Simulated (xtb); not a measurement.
# Si4H8O (SMILES O1[SiH2][SiH2][SiH2][SiH2]1): GFN1-xTB

Aim: the vertical singlet–triplet gap of Si4H8O at GFN1-xTB, from 2 runs. 

The results are computed with xtb 6.7.1.

14 further runs of the same task are left out: 14 set aside as unsound or not needed.

## Step 1: The molecule

Si4H8O has 13 atoms, charge 0, and is taken as a singlet. SMILES: `O1[SiH2][SiH2][SiH2][SiH2]1`. The coordinates come from a GFN2-xTB relaxation. This is one conformer, not always the lowest.

Bond lengths: O1–Si2 1.640 Å, Si2–Si3 2.322 Å, Si3–Si4 2.349 Å, O1–Si5 1.639 Å, Si4–Si5 2.322 Å, Si2–H6 1.464 Å, Si2–H7 1.464 Å, Si3–H8 1.473 Å, Si3–H9 1.472 Å, Si4–H10 1.472 Å, Si4–H11 1.473 Å, Si5–H12 1.464 Å, Si5–H13 1.464 Å. Some angles: O1–Si2–Si3 100.9°, Si2–O1–Si5 140.0°, Si2–Si3–Si4 99.0°, Si3–Si4–Si5 99.1°, O1–Si5–Si4 100.9°, O1–Si2–H6 103.9°, O1–Si2–H7 103.9°, Si3–Si2–H6 118.2°, Si3–Si2–H7 118.1°, Si2–Si3–H8 113.0°.

## Step 2: Energy and forces at GFN1-xTB

coord reads:

```
$coord
     -1.396980037630      2.591249153871     -0.675123555284  o
     -2.007682829325      1.791082420920      2.255444821525  si
      0.263503410818     -1.949384778380      2.586562633082  si
      1.930619797963     -2.119800280299     -1.523062564665  si
      0.193318982549      1.575899307109     -3.131049421370  si
     -4.770273450915      1.654511913894      2.346775285128  h
     -1.156039956740      3.969728772740      3.731491000209  h
     -1.325831849037     -4.126481554778      3.277786654947  h
      2.175282639318     -1.887571836844      4.607322367189  h
      4.709877803972     -2.151831138111     -1.647501029971  h
      1.201431178253     -4.380026108919     -2.974145461242  h
     -1.715285506062      1.362095693369     -5.121800304618  h
      1.898059816835      3.670547332689     -3.732700424928  h
$end
```

Started as:

```
$ xtb coord --chrg 0 --grad --gfn1 > coord.out
```

Standard output:

```text
* xtb version 6.7.1
[...]
[WARNING] Please study the warnings concerning your input carefully
-1- prog_main_parseArguments: The use of '--gfn1' is discouraged, please use '--gfn 1' next time
########################################################################
[...]
          :  # basis functions                  60          :
[...]
          :  # electrons                        30          :
[...]
          :  Hamiltonian                  GFN1-xTB          :
[...]
          :  net charge                          0          :
          :  unpaired electrons                  0          :
[...]
   *** convergence criteria satisfied after 11 iterations ***
[...]
         ::                     SUMMARY                     ::
         :::::::::::::::::::::::::::::::::::::::::::::::::::::
         :: total energy             -16.545940334583 Eh    ::
         :: gradient norm              0.034708139290 Eh/a0 ::
         :: HOMO-LUMO gap              2.902786689994 eV    ::
         ::.................................................::
         :: SCC energy               -16.668569874384 Eh    ::
         :: -> electrostatic           0.036872841759 Eh    ::
         :: repulsion energy           0.128840966442 Eh    ::
         :: dispersion energy         -0.006211426641 Eh    ::
         :: halogen bond corr.         0.000000000000 Eh    ::
         :: add. restraining           0.000000000000 Eh    ::
         :: total charge               0.000000000000 e     ::
         :::::::::::::::::::::::::::::::::::::::::::::::::::::
[...]
        15        2.0000           -0.3952065             -10.7541 (HOMO)
        16                         -0.2885310              -7.8513 (LUMO)
[...]
     #   Z sym  total        # sym  WBO       # sym  WBO       # sym  WBO
 ---------------------------------------------------------------------------
     1   8 o    2.539 --     5 si   1.229     2 si   1.228
     2  14 si   4.267 --     1 o    1.228     3 si   0.958     7 h    0.912
                             6 h    0.912
     3  14 si   4.061 --     4 si   1.008     2 si   0.958     8 h    0.893
                             9 h    0.893
     4  14 si   4.061 --     3 si   1.008     5 si   0.958    10 h    0.893
                            11 h    0.893
     5  14 si   4.267 --     1 o    1.229     4 si   0.958    13 h    0.912
                            12 h    0.912
     6   1 h    0.992 --     2 si   0.912
     7   1 h    0.992 --     2 si   0.912
     8   1 h    0.989 --     3 si   0.893
     9   1 h    0.989 --     3 si   0.893
[...]
          | TOTAL ENERGY              -16.545940334583 Eh   |
          | GRADIENT NORM               0.034708139290 Eh/α |
          | HOMO-LUMO GAP               2.902786689994 eV   |
           -------------------------------------------------
[...]
```

Standard error:

```text
normal termination of xtb
```

Wall time 0.093 s (1 thread of Intel Xeon Platinum 8488C (Sapphire Rapids), shared host).

## Step 3: The triplet at the same level

.CHRG reads:

```
0
```

.UHF reads:

```
2
```

in.coord reads:

```
$coord angs
    -0.7392500     1.3712300    -0.3572600  O
    -1.0624200     0.9478000     1.1935300  Si
     0.1394400    -1.0315700     1.3687500  Si
     1.0216400    -1.1217500    -0.8059700  Si
     0.1023000     0.8339300    -1.6568800  Si
    -2.5243200     0.8755300     1.2418600  H
    -0.6117500     2.1006900     1.9746200  H
    -0.7016000    -2.1836400     1.7345300  H
     1.1511100    -0.9988600     2.4380900  H
     2.4923600    -1.1387000    -0.8718200  H
     0.6357700    -2.3178100    -1.5738500  H
    -0.9076900     0.7207900    -2.7103400  H
     1.0044100     1.9423700    -1.9752600  H
$end
```

Started as:

```
$ xtb in.coord --json --grad --gfn 1 | tee in.out
```

Standard output:

```text
* xtb version 6.7.1
[...]
          :  # basis functions                  60          :
[...]
          :  # electrons                        30          :
[...]
          :  Hamiltonian                  GFN1-xTB          :
[...]
          :  net charge                          0          :
          :  unpaired electrons                  2          :
[...]
   *** convergence criteria satisfied after 11 iterations ***
[...]
         ::                     SUMMARY                     ::
         :::::::::::::::::::::::::::::::::::::::::::::::::::::
         :: total energy             -16.434739730195 Eh    ::
         :: gradient norm              0.034158390682 Eh/a0 ::
         :: HOMO-LUMO gap              0.388582251941 eV    ::
         ::.................................................::
         :: SCC energy               -16.557369270001 Eh    ::
         :: -> electrostatic           0.031837224047 Eh    ::
         :: repulsion energy           0.128840966447 Eh    ::
         :: dispersion energy         -0.006211426641 Eh    ::
         :: halogen bond corr.         0.000000000000 Eh    ::
         :: add. restraining           0.000000000000 Eh    ::
         :: total charge              -0.000000000001 e     ::
         :::::::::::::::::::::::::::::::::::::::::::::::::::::
[...]
        16        0.9995           -0.2644975              -7.1973 (HOMO)
        17        0.0005           -0.2502174              -6.8088 (LUMO)
[...]
     #   Z sym  total        # sym  WBO       # sym  WBO       # sym  WBO
 ---------------------------------------------------------------------------
     1   8 O    2.530 --     5 Si   1.219     2 Si   1.218
     2  14 Si   4.388 --     1 O    1.218     3 Si   0.918     7 H    0.901
                             6 H    0.901     4 Si   0.198     5 Si   0.165
     3  14 Si   4.139 --     4 Si   1.031     2 Si   0.918     8 H    0.898
                             9 H    0.898     5 Si   0.198
     4  14 Si   4.138 --     3 Si   1.031     5 Si   0.917    10 H    0.898
                            11 H    0.898     2 Si   0.198
     5  14 Si   4.388 --     1 O    1.219     4 Si   0.917    13 H    0.901
                            12 H    0.901     3 Si   0.198     2 Si   0.165
     6   1 H    0.991 --     2 Si   0.901
     7   1 H    0.991 --     2 Si   0.901
     8   1 H    0.986 --     3 Si   0.898
     9   1 H    0.986 --     3 Si   0.898
[...]
          | TOTAL ENERGY              -16.434739730195 Eh   |
          | GRADIENT NORM               0.034158390682 Eh/α |
          | HOMO-LUMO GAP               0.388582251941 eV   |
           -------------------------------------------------
[...]
```

Standard error:

```text
normal termination of xtb
```

It took 0.064 s on 1 thread of Intel Xeon Platinum 8488C (Sapphire Rapids), shared host.

## Step 4: Results

At GFN1-xTB:

| quantity | value |
| --- | --- |
| singlet: total energy | -16.54594 Eh |
| singlet: dipole moment | 0.28 D |
| singlet: HOMO energy | -10.75 eV |
| singlet: LUMO energy | -7.85 eV |
| singlet: HOMO–LUMO gap | 2.90 eV |
| singlet: dispersion energy | -16.31 kJ/mol |
| singlet: largest force on an atom | 1.143 eV/Å |
| triplet: total energy | -16.43474 Eh |
| triplet: dipole moment | 1.10 D |
| triplet: HOMO energy (partly filled) | -7.20 eV |
| triplet: LUMO energy | -6.81 eV |
| triplet: dispersion energy | -16.31 kJ/mol |
| triplet: largest force on an atom | 0.715 eV/Å |
| vertical energy of the triplet above the singlet | 3.026 eV |

The method runs without spin polarisation, so open shells lack the exchange term that lowers high spin: such gaps come out too high and can have the wrong sign. The largest force (singlet) is 1.14 eV/Å: the shape isn't a stationary point for this species at this level. At this shape the triplet lies 3.03 eV (70 kcal/mol) above the singlet. Mulliken charges (singlet) run from -0.38 on O1 to +0.34 on Si2.
